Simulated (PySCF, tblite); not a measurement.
# C₃H₁₁FSeSi₂: geometry, infrared bands and NMR shifts

Aim: predict the infrared bands and NMR shifts of C₃H₁₁FSeSi₂ (`C[C@@H]([SeH])[SiH2][Si@@H](C)F`).

Programs: tblite 0.8.0 and PySCF 2.14.0, with density-fitted response routines of our own. Each step states its level of theory. These are calculated values for one molecule in the gas phase, unless marked as measured. Atoms are numbered from 0 throughout.

## Step 1: The starting structure

18 atoms, charge 0, multiplicity 1; geometry from: force field or distance geometry start.

Bonds of the start (Å): C0–C1 1.51, C1–Se2 1.95, C1–Si3 1.86, Si3–Si4 2.25, Si4–C5 1.87, Si4–F6 1.68, C0–H7 1.12, C0–H8 1.10, C0–H9 1.12, C1–H10 1.11, Se2–H11 1.53, Si3–H12 1.48, Si3–H13 1.48, Si4–H14 1.47, C5–H15 1.13, C5–H16 1.11, C5–H17 1.12.

## Step 2: Relaxing the molecule with GFN2-xTB

The job: settings as JSON, then the geometry in Å.

```
{"job": {"kind": "relax", "xc": "GFN2-xTB", "basis": "xTB"}, "charge": 0, "multiplicity": 1}
C     -2.065900    -1.010900    -0.655700
C     -1.783300     0.451300    -0.421700
Se    -2.333400     0.894900     1.394300
Si    -0.010300     0.915200    -0.739500
Si     1.432200    -0.487900     0.265000
C      3.038500    -0.351600    -0.676800
F      1.711500    -0.063300     1.871200
H     -2.885000    -1.315500     0.048400
H     -1.208500    -1.662000    -0.420200
H     -2.443500    -1.158000    -1.695000
H     -2.420600     1.020200    -1.124200
H     -2.676900     2.376600     1.556000
H      0.228100     2.244100    -0.133900
H      0.297900     0.935300    -2.182400
H      0.942100    -1.868500     0.214700
H      3.777900     0.254500    -0.075400
H      2.886100     0.188100    -1.638800
H      3.504300    -1.356100    -0.862400
```

Run with:

```console
> OMP_NUM_THREADS=1 python probes_run.py task.json out
```

The driver reads the jobs from task.json and runs them one after another.

Standard output:

```text
step      E/eV     max force
  0    -636.84734    1.633
  1    -637.07776    0.887
  2    -637.17731    0.682
  3    -637.22251    0.608
  4    -637.28416    0.512
  5    -637.31626    0.522
  6    -637.37024    0.480
  7    -637.40242    0.384
  8    -637.42831    0.361
  9    -637.44221    0.302
 10    -637.45310    0.258
 11    -637.46134    0.240
 12    -637.46773    0.209
 13    -637.47272    0.219
 14    -637.47734    0.203
 15    -637.48246    0.215
 16    -637.48778    0.212
 17    -637.49254    0.184
 18    -637.49654    0.155
 19    -637.50001    0.124
 20    -637.50357    0.127
 21    -637.50750    0.159
 22    -637.51113    0.141
 23    -637.51414    0.133
 24    -637.51662    0.125
 25    -637.51911    0.158
 26    -637.52216    0.158
 27    -637.52578    0.131
 28    -637.53004    0.158
 29    -637.53535    0.206
 30    -637.54203    0.265
 31    -637.54843    0.235
 32    -637.55322    0.163
 33    -637.55589    0.219
 34    -637.55843    0.156
 35    -637.56029    0.117
 36    -637.56387    0.083
 37    -637.56599    0.101
 38    -637.56938    0.113
 39    -637.57172    0.112
 40    -637.57323    0.071
 41    -637.57403    0.058
 42    -637.57476    0.066
 43    -637.57556    0.068
 44    -637.57638    0.054
 45    -637.57696    0.046
 46    -637.57728    0.042
 47    -637.57751    0.045
 48    -637.57783    0.042
 49    -637.57824    0.049
 50    -637.57866    0.047
 51    -637.57904    0.043
 52    -637.57941    0.045
 53    -637.57985    0.062
 54    -637.58048    0.073
 55    -637.58125    0.064
 56    -637.58196    0.064
 57    -637.58254    0.064
 58    -637.58312    0.050
 59    -637.58380    0.062
 60    -637.58447    0.054
 61    -637.58494    0.041
 62    -637.58522    0.043
 63    -637.58543    0.039
 64    -637.58565    0.033
 65    -637.58582    0.030
 66    -637.58594    0.021
 67    -637.58602    0.024
 68    -637.58614    0.025
 69    -637.58638    0.040
 70    -637.58678    0.055
 71    -637.58732    0.057
 72    -637.58783    0.049
 73    -637.58825    0.057
 74    -637.58867    0.056
 75    -637.58912    0.053
 76    -637.58975    0.064
 77    -637.59052    0.070
 78    -637.59134    0.062
 79    -637.59212    0.073
 80    -637.59297    0.058
 81    -637.59375    0.078
 82    -637.59485    0.095
 83    -637.59559    0.084
 84    -637.59669    0.065
 85    -637.59744    0.071
 86    -637.59932    0.101
 87    -637.60083    0.104
 88    -637.60167    0.136
 89    -637.60162    0.130
 90    -637.60316    0.053
 91    -637.60349    0.054
 92    -637.60425    0.092
 93    -637.60500    0.079
 94    -637.60595    0.069
 95    -637.60687    0.074
 96    -637.60798    0.080
 97    -637.60946    0.121
 98    -637.60880    0.235
 99    -637.61138    0.060
100    -637.61205    0.053
101    -637.61287    0.055
102    -637.61322    0.053
103    -637.61422    0.058
104    -637.61486    0.060
105    -637.61554    0.057
106    -637.61631    0.062
107    -637.61747    0.086
108    -637.61820    0.083
109    -637.61886    0.057
110    -637.61966    0.092
111    -637.62081    0.069
112    -637.62228    0.074
113    -637.62294    0.081
114    -637.62335    0.073
115    -637.62367    0.041
116    -637.62396    0.038
117    -637.62431    0.037
118    -637.62460    0.042
119    -637.62488    0.035
120    -637.62514    0.032
121    -637.62543    0.040
122    -637.62573    0.054
123    -637.62612    0.058
124    -637.62650    0.049
125    -637.62673    0.025
126    -637.62685    0.021
127    -637.62691    0.021
128    -637.62698    0.017
129    -637.62705    0.020
130    -637.62710    0.014
131    -637.62713    0.013
132    -637.62717    0.014
133    -637.62725    0.020
134    -637.62736    0.024
135    -637.62749    0.027
136    -637.62761    0.027
137    -637.62772    0.032
138    -637.62783    0.033
139    -637.62798    0.033
140    -637.62815    0.039
141    -637.62835    0.034
142    -637.62855    0.036
143    -637.62879    0.043
144    -637.62907    0.046
145    -637.62940    0.058
146    -637.62979    0.055
147    -637.63016    0.081
148    -637.63071    0.054
149    -637.63135    0.054
150    -637.63199    0.074
151    -637.63262    0.073
152    -637.63332    0.062
153    -637.63413    0.060
154    -637.63479    0.070
155    -637.63459    0.149
156    -637.63553    0.053
157    -637.63592    0.044
158    -637.63630    0.046
159    -637.63663    0.039
160    -637.63690    0.043
161    -637.63725    0.048
162    -637.63759    0.045
163    -637.63798    0.059
164    -637.63830    0.054
165    -637.63866    0.032
166    -637.63891    0.036
167    -637.63918    0.039
168    -637.63952    0.041
169    -637.63992    0.052
170    -637.64036    0.049
171    -637.64071    0.075
172    -637.64071    0.090
173    -637.64150    0.048
174    -637.64190    0.047
175    -637.64298    0.051
176    -637.64378    0.072
177    -637.64455    0.084
178    -637.64584    0.079
179    -637.64751    0.090
180    -637.64800    0.213
181    -637.65216    0.140
182    -637.65546    0.100
183    -637.65624    0.180
184    -637.65929    0.088
185    -637.66039    0.070
186    -637.66147    0.096
187    -637.66239    0.068
188    -637.66387    0.074
189    -637.66436    0.079
190    -637.66515    0.069
191    -637.66606    0.047
192    -637.66686    0.040
193    -637.66720    0.032
194    -637.66733    0.029
195    -637.66745    0.020
196    -637.66755    0.016
197    -637.66765    0.018
198    -637.66772    0.018
199    -637.66780    0.020
200    -637.66789    0.020
201    -637.66800    0.026
202    -637.66811    0.028
203    -637.66819    0.025
204    -637.66825    0.021
205    -637.66831    0.022
206    -637.66838    0.022
207    -637.66846    0.021
208    -637.66855    0.034
209    -637.66866    0.037
210    -637.66876    0.033
211    -637.66886    0.033
212    -637.66896    0.030
213    -637.66904    0.025
214    -637.66914    0.020
215    -637.66926    0.024
216    -637.66941    0.037
217    -637.66958    0.044
218    -637.66975    0.038
219    -637.66993    0.039
220    -637.67010    0.037
221    -637.67025    0.039
222    -637.67035    0.047
223    -637.67044    0.025
224    -637.67052    0.028
225    -637.67064    0.020
226    -637.67073    0.028
227    -637.67084    0.035
228    -637.67095    0.032
229    -637.67110    0.024
230    -637.67123    0.024
231    -637.67135    0.034
232    -637.67145    0.028
233    -637.67156    0.022
234    -637.67167    0.025
235    -637.67177    0.026
236    -637.67185    0.023
237    -637.67192    0.018
238    -637.67199    0.017
239    -637.67207    0.018
240    -637.67212    0.018
241    -637.67216    0.015
242    -637.67219    0.013
243    -637.67221    0.010
244    -637.67223    0.012
245    -637.67225    0.008
```

Relaxation path: (not every step is listed)

| step | energy from step 0 (eV) | largest force (eV/Å) |
| --- | --- | --- |
| 0 | 0.0000 | 1.6326 |
| 1 | -0.2304 | 0.8866 |
| 2 | -0.3300 | 0.6823 |
| 3 | -0.3752 | 0.6079 |
| 4 | -0.4368 | 0.5116 |
| 5 | -0.4689 | 0.5221 |
| 6 | -0.5229 | 0.4800 |
| 7 | -0.5551 | 0.3835 |
| 8 | -0.5810 | 0.3613 |
| 31 | -0.7011 | 0.2346 |
| 54 | -0.7331 | 0.0733 |
| 77 | -0.7432 | 0.0696 |
| 100 | -0.7647 | 0.0531 |
| 123 | -0.7788 | 0.0583 |
| 146 | -0.7824 | 0.0553 |
| 169 | -0.7926 | 0.0519 |
| 192 | -0.8195 | 0.0402 |
| 215 | -0.8219 | 0.0241 |
| 238 | -0.8247 | 0.0174 |
| 240 | -0.8248 | 0.0176 |
| 241 | -0.8248 | 0.0148 |
| 242 | -0.8248 | 0.0132 |
| 243 | -0.8249 | 0.0102 |
| 244 | -0.8249 | 0.0116 |
| 245 | -0.8249 | 0.0084 |

Distances of close pairs at the start and the end, largest changes first:

| bond | before (Å) | after (Å) | change (Å) |
| --- | --- | --- | --- |
| Se2–H11 | 1.530 | 1.446 | -0.084 |
| Si3–Si4 | 2.249 | 2.312 | +0.063 |
| Si4–F6 | 1.685 | 1.622 | -0.062 |
| C1–Si3 | 1.860 | 1.918 | +0.058 |
| C1–Se2 | 1.949 | 2.001 | +0.052 |
| C5–H15 | 1.129 | 1.088 | -0.042 |
| C5–H17 | 1.123 | 1.087 | -0.036 |
| Si4–C5 | 1.867 | 1.900 | +0.033 |

The end geometry stands in the next job.

## Step 3: Infrared spectrum with GFN2-xTB

The job: settings as JSON, then the geometry in Å.

```
{"job": {"kind": "ir", "xc": "GFN2-xTB", "basis": "xTB"}, "charge": 0, "multiplicity": 1}
C     -1.621807    -0.874158    -1.184897
C     -1.742943     0.412696    -0.390456
Se    -2.358668    -0.053996     1.455220
Si    -0.109671     1.413960    -0.297207
Si     1.620809     0.122470     0.529942
C      2.392870    -1.037234    -0.761649
F      2.789856     1.184727     0.899907
H     -2.577936    -1.396402    -1.239169
H     -0.895287    -1.545695    -0.726368
H     -1.295881    -0.653012    -2.200158
H     -2.548424     1.022882    -0.804945
H     -2.451224     1.316535     1.906189
H     -0.421317     2.606359     0.507540
H      0.096400     1.896729    -1.676207
H      1.433799    -0.582526     1.796548
H      2.642980    -0.498188    -1.672441
H      1.726117    -1.849904    -1.034016
H      3.311568    -1.478928    -0.384251
```

Standard output:

```text
mode    cm-1     km/mol
  1      16.1      1.55
  2      38.8      0.35
  3      76.5      1.93
  4     106.0      0.13
  5     129.7      1.07
  6     137.3      4.84
  7     163.9     22.78
  8     184.0      1.57
  9     212.7     16.94
 10     228.5      1.04
 11     240.5      0.79
 12     315.4      2.88
 13     400.6     25.91
 14     433.4      0.92
 15     497.5     13.59
 16     592.1      7.15
 17     604.7    302.00
 18     642.6    156.29
 19     672.3      9.85
 20     694.2     54.37
 21     719.7    267.48
 22     732.9     13.85
 23     779.7     60.91
 24     790.0    251.78
 25     825.6    103.26
 26     831.7    174.13
 27     981.5      5.75
 28    1037.3      4.60
 29    1088.3     14.04
 30    1138.6     15.86
 31    1252.0     11.01
 32    1375.9     14.16
 33    1411.9      7.57
 34    1480.2      0.25
 35    1482.2      1.54
 36    1492.0      3.87
 37    1499.4      4.67
 38    2044.6    358.51
 39    2154.5    328.08
 40    2185.7    247.55
 41    2255.1    267.68
 42    2930.3     22.27
 43    2991.8     34.92
 44    3001.2     25.01
 45    3014.0     15.67
 46    3025.5     23.80
 47    3032.8     16.58
 48    3044.2     15.87
```

The strongest bands and the atoms that carry them (share of the mass-weighted mode):

| cm⁻¹ | km/mol | atoms |
| --- | --- | --- |
| 605 | 302.0 | H14 76 % |
| 720 | 267.5 | Si3 23 %, C1 18 %, H12 14 %, H13 12 % |
| 790 | 251.8 | H12 41 %, H13 39 % |
| 832 | 174.1 | H17 27 %, H16 20 %, Si4 18 %, C5 12 % |
| 2045 | 358.5 | H11 98 % |
| 2154 | 328.1 | H13 93 % |
| 2186 | 247.6 | H12 94 % |
| 2255 | 267.7 | H14 96 % |

## Step 4: NMR shieldings: PBE0/pcSseg-1

Settings changed since step 3:

```diff
@@ -1,2 +1,2 @@
-{"job": {"kind": "ir", "xc": "GFN2-xTB", "basis": "xTB"}, "charge": 0, "multiplicity": 1}
+{"job": {"kind": "nmr", "xc": "PBE0", "basis": "pcSseg-1"}, "charge": 0, "multiplicity": 1}
 C     -1.621807    -0.874158    -1.184897
```

With the program's defaults for keys left out, this is: GIAO PBE0/pcSseg-1 NMR shielding, non-relativistic, gas phase.

Standard output:

```text
coarse grid: 68192 points
cycle   1  E = -3200.2223467738  dE = -6.946e-01  |g| = 9.049e-01  |ddm| = 3.807e+00
cycle   2  E = -3200.1613948850  dE =  6.095e-02  |g| = 9.821e-01  |ddm| = 1.338e+00
cycle   3  E = -3200.3046766362  dE = -1.433e-01  |g| = 2.064e-01  |ddm| = 9.635e-01
cycle   4  E = -3200.3104557446  dE = -5.779e-03  |g| = 4.590e-02  |ddm| = 1.683e-01
cycle   5  E = -3200.3108076051  dE = -3.519e-04  |g| = 1.192e-02  |ddm| = 4.303e-02
cycle   6  E = -3200.3108432832  dE = -3.568e-05  |g| = 1.684e-03  |ddm| = 1.298e-02
cycle   7  E = -3200.3108437312  dE = -4.479e-07  |g| = 7.037e-04  |ddm| = 2.292e-03
final grid: 141248 points
cycle   8  E = -3200.3107796315  dE =  8.655e-08  |g| = 1.058e-03  |ddm| = 2.773e-03
cycle   9  E = -3200.3107791343  dE =  4.972e-07  |g| = 1.714e-03  |ddm| = 2.604e-03
cycle  10  E = -3200.3107799361  dE = -8.017e-07  |g| = 9.441e-05  |ddm| = 1.609e-03
cycle  11  E = -3200.3107799373  dE = -1.221e-09  |g| = 9.061e-06  |ddm| = 8.988e-05
cycle  12  E = -3200.3107799373  dE = -1.410e-11  |g| = 4.199e-06  |ddm| = 1.440e-05
converged SCF energy = -3200.3107799373

GIAO shielding tensors (ppm)
atom      isotropic    diamagn.    paramagn.     s11        s22        s33       span
  0 C      165.889     248.976     -83.087    155.586    157.184    184.898     29.312
  1 C      165.866     252.420     -86.554    142.608    168.289    186.701     44.093
  2 Se    1747.911    2999.794   -1251.883   1351.766   1547.164   2344.803    993.037
  3 Si     408.054     881.610    -473.556    374.093    387.043    463.026     88.933
  4 Si     319.296     876.843    -557.547    252.972    305.043    399.871    146.898
  5 C      182.344     254.935     -72.591    164.527    189.790    192.714     28.188
  6 F      403.574     465.134     -61.560    355.804    399.605    455.313     99.509
  7 H       29.967      29.498       0.469     24.512     27.937     37.451     12.939
  8 H       30.951      32.105      -1.154     27.001     29.714     36.138      9.136
  9 H       30.196      30.886      -0.690     25.787     27.493     37.308     11.521
 10 H       28.845      31.171      -2.326     22.654     27.630     36.252     13.598
 11 H       29.409      31.190      -1.781     20.189     26.096     41.943     21.754
 12 H       27.656      30.979      -3.324     23.556     26.739     32.671      9.116
 13 H       27.377      30.808      -3.431     23.776     25.033     33.323      9.547
 14 H       25.634      29.290      -3.656     22.479     25.654     28.768      6.289
 15 H       30.904      30.460       0.444     27.016     28.966     36.730      9.714
 16 H       31.779      32.071      -0.292     27.218     30.462     37.656     10.438
 17 H       30.717      27.732       2.985     26.424     27.458     38.268     11.844
```

Run time: 75 s. Hardware: 1 thread of Arm Neoverse N1, shared host; peak memory 1 GiB.

The references, computed at this level on geometries of the same kind, shield at (ppm): 1H TMS 31.72, 13C TMS 186.9, 29Si TMS 349.2, 19F CFCl3 170.9, 77Se Me2Se 1758. Their shielding less the atom's gives the shift. The references are single molecules in the gas phase, so shifts against H2O, NH3, PH3, H3PO4 or CFCl3 are not on the usual liquid scales and can be off by tens of ppm. Atoms listed in one row are averaged.

| atoms | environment | σ (ppm) | δ (ppm) |
| --- | --- | --- | --- |
| C1 | sp3 CH bonded to Se and Si | 165.9 | 21.1 |
| C0 | methyl carbon | 165.9 | 21.0 |
| C5 | methyl carbon bonded to Si | 182.3 | 4.6 |
| H14 | hydrogen on a silicon bonded to C, F, Si | 25.63 | 6.08 |
| H13 | hydrogen on a silicon bonded to C, Si | 27.38 | 4.34 |
| H12 | hydrogen on a silicon bonded to C, Si | 27.66 | 4.06 |
| H10 | hydrogen on an sp3 CH bonded to Se and Si | 28.85 | 2.87 |
| H11 | hydrogen on a selenium bonded to C | 29.41 | 2.31 |
| H7, H8, H9 | hydrogen on a methyl carbon | 30.37 | 1.35 |
| H15, H16, H17 | hydrogen on a methyl carbon bonded to Si | 31.13 | 0.58 |
| Se2 | selenium bonded to C, H | 1748 | 10 |
| Si4 | silicon bonded to C, F, Si, H | 319.3 | 29.9 |
| Si3 | silicon bonded to C, Si, 2 H | 408.1 | -58.9 |
| F6 | fluorine bonded to Si | 403.6 | -232.6 |

Charges from the same density, by scheme (e):

| atoms | Mulliken | IAO | Hirshfeld | ESP fit |
| --- | --- | --- | --- | --- |
| C0 | -0.24 | -0.41 | -0.12 | -0.34 |
| C1 | -0.61 | -0.45 | -0.12 | -0.12 |
| Se2 | -0.14 | -0.02 | 0.00 | -0.24 |
| Si3 | 0.28 | 0.41 | 0.23 | 0.09 |
| Si4 | 0.83 | 0.96 | 0.36 | 0.68 |
| C5 | -0.66 | -0.73 | -0.22 | -0.45 |
| F6 | -0.43 | -0.55 | -0.22 | -0.34 |

Mayer bond orders: C0–C1 1.01, C1–Se2 1.00, C1–Si3 0.83, Si3–Si4 0.89, Si4–C5 0.93, Si4–F6 0.90.

## Step 5: Summary of results

| quantity | value |
| --- | --- |
| strongest single infrared mode (GFN2-xTB) | 2045 cm⁻¹, 359 km/mol |
| zero-point energy (GFN2-xTB) | 78.6 kcal/mol |
| 13C shifts against TMS (PBE0/pcSseg-1) | 21.1, 21.0, 4.6 ppm |
| 1H shifts against TMS (PBE0/pcSseg-1, means over atoms taken as alike) | 6.08, 4.34, 4.06, 2.87, 2.31, 1.35, 0.58 ppm |
| 77Se shifts against Me2Se (PBE0/pcSseg-1) | 10 ppm |
| 29Si shifts against TMS (PBE0/pcSseg-1) | 29.9, -58.9 ppm |
| 19F shifts against CFCl3 (PBE0/pcSseg-1) | -232.6 ppm |

In words: Relaxing lowered the energy by 0.825 eV in 245 steps; the close pair that moved most is Se2–H11, from 1.530 to 1.446 Å. All 48 modes are real, so the xTB geometry is a minimum. The strongest single mode, at 2045 cm⁻¹, moves mainly H11. Unscaled tight-binding wavenumbers are off by several per cent, some by more. Its intensities can rank the bands wrongly. At PBE0/pcSseg-1: The widest tensor belongs to Se2: span 993 ppm, with a paramagnetic part of -1252 ppm. Spin-orbit coupling is left out, which matters for shieldings and couplings at and beside the heavy atoms.
